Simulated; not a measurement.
# In3O: one candidate structure

Where does In3O go from the start given, Ni3Sn (D0_19) type (P6_3/mmc, No. 194)?

Program: an electronic-structure code. Level of theory: DFT PBE, scalar-relativistic, plane waves, PAW. These are calculated values, not measurements.

3 further runs of the same task are left out: 1 for a known fault of the program, 2 set aside as unsound or not needed.

### 1 The starting structure

It takes space group P6_3/mmc (No. 194, hexagonal). Conventional cell: a = 6.163 Å, b = 6.163 Å, c = 4.947 Å, α = 90.00°, β = 90.00°, γ = 120.00°. In (site symmetry mm2) is surrounded by 4 O at 3.04 to 3.08 Å and 8 In at 3.05 to 3.09 Å. O (site symmetry -6m2) is surrounded by 12 In at 3.04 to 3.08 Å.

Coordinates:

```cif
data_structure
_symmetry_space_group_name_H-M 'P 1'
_symmetry_Int_Tables_number 1
_cell_length_a 6.1629
_cell_length_b 6.1629
_cell_length_c 4.9467
_cell_angle_alpha 90.000
_cell_angle_beta 90.000
_cell_angle_gamma 120.000
_cell_volume 162.71
loop_
_atom_site_label
_atom_site_type_symbol
_atom_site_fract_x
_atom_site_fract_y
_atom_site_fract_z
_atom_site_occupancy
In1 In 0.83300 0.66600 0.25000 1
In2 In 0.16700 0.83300 0.75000 1
In3 In 0.33400 0.16700 0.25000 1
In4 In 0.16700 0.33400 0.75000 1
In5 In 0.83300 0.16700 0.25000 1
In6 In 0.66600 0.83300 0.75000 1
O1 O 0.33333 0.66667 0.25000 1
O2 O 0.66667 0.33333 0.75000 1
```

### 2 A first look at the start

The input, input.yaml:

```yaml
crystal:
  lattice:
    - [6.1629369706, 0.0, 0.0]
    - [-3.0814684853, 5.3372599784, 0.0]
    - [0.0, 0.0, 4.9467078127]
  atoms:
    - { symbol: In, position: [0.833, 0.666, 0.25] }
    - { symbol: In, position: [0.167, 0.833, 0.75] }
    - { symbol: In, position: [0.334, 0.167, 0.25] }
    - { symbol: In, position: [0.167, 0.334, 0.75] }
    - { symbol: In, position: [0.833, 0.167, 0.25] }
    - { symbol: In, position: [0.666, 0.833, 0.75] }
    - { symbol: O, position: [0.3333333333, 0.6666666667, 0.25] }
    - { symbol: O, position: [0.6666666667, 0.3333333333, 0.75] }
basis:
  ecutwfc: 420
kpoints:
  mp_grid: { grid: [3, 3, 4] }
hamiltonian:
  xc: pbe
scf:
  occupations: { method: gaussian, width: 0.1 }
  lower_state_search: "off"
output:
  forces: true
  stress: true
  eigenvalues: true
```

Command:

```console
$ dft run input.yaml --threads 1 --pin off --max-ram 2560MiB --backend cpu --events-out ev --progress --plain --runs-dir out
```

The program printed, cut to the lines that bear on the results:

```text
Warning: RAYON_NUM_THREADS=1 ignored (pool sized by the plan → 1); use --threads N
[...]
Pseudopotentials: kind: paw
Pseudopotential: In, paw, valence charge 13, recommended cutoff 420 eV (normal), In.paw
Pseudopotential: O, paw, valence charge 6, recommended cutoff 420 eV (normal), O.paw
Functional definition: PBE
[...]
Crystal: 8 atoms, lattice volume = 162.713 Å³
Basis set: ecut = 420 eV, 3179 PW (Γ), exchange–correlation on 90×90×72 points (8 copies of the dense FFT grid, shifted against one another)
Bands: 54, of which v1, the nominal top of the filled ones, is band 45 counted from 1 (44 counted from 0)
Symmetry: 24 space group operations
Space group: P63/mmc (ITA 194), of the structure as read, at distance tolerance 5.5e-5 Å
[...]
Entropy (-TS):   -0.038362 eV (-4.795 meV/atom)
Fermi energy:    10.346284 eV
[...]
--- Forces (eV/Å), atoms counted from 1 ---
  atom   1  In     0.00000000    -0.92944681     0.00000000
  atom   2  In     0.80492455    -0.46472341     0.00000000
  atom   3  In     0.80492455     0.46472341     0.00000000
  atom   4  In     0.00000000     0.92944681     0.00000000
  atom   5  In    -0.80492455     0.46472341     0.00000000
  atom   6  In    -0.80492455    -0.46472341     0.00000000
  atom   7  O     -0.00000000    -0.00000000     0.00000000
  atom   8  O      0.00000000     0.00000000     0.00000000
[...]
--- Stress (GPa, compression-positive) ---
        2.945826       0.000000       0.000000
        0.000000       2.945826       0.000000
        0.000000       0.000000       5.783453
  P = ⅓ Tr σ = 3.8917 GPa (38.917 kbar)
--- Band table (eV; the first three rows and the last of 9) ---
[...]
```

Wall time 3.2 s (1 thread of Arm Neoverse V2, shared host); peak memory 0.41 GiB.

From the probe: pressure 3.9 GPa, largest force 0.93 eV/Å, gap on this mesh none (metal). With stress or forces this large, a rough relaxation on a coarse mesh goes ahead of the careful one.

(Continued in part 2 of 4.)
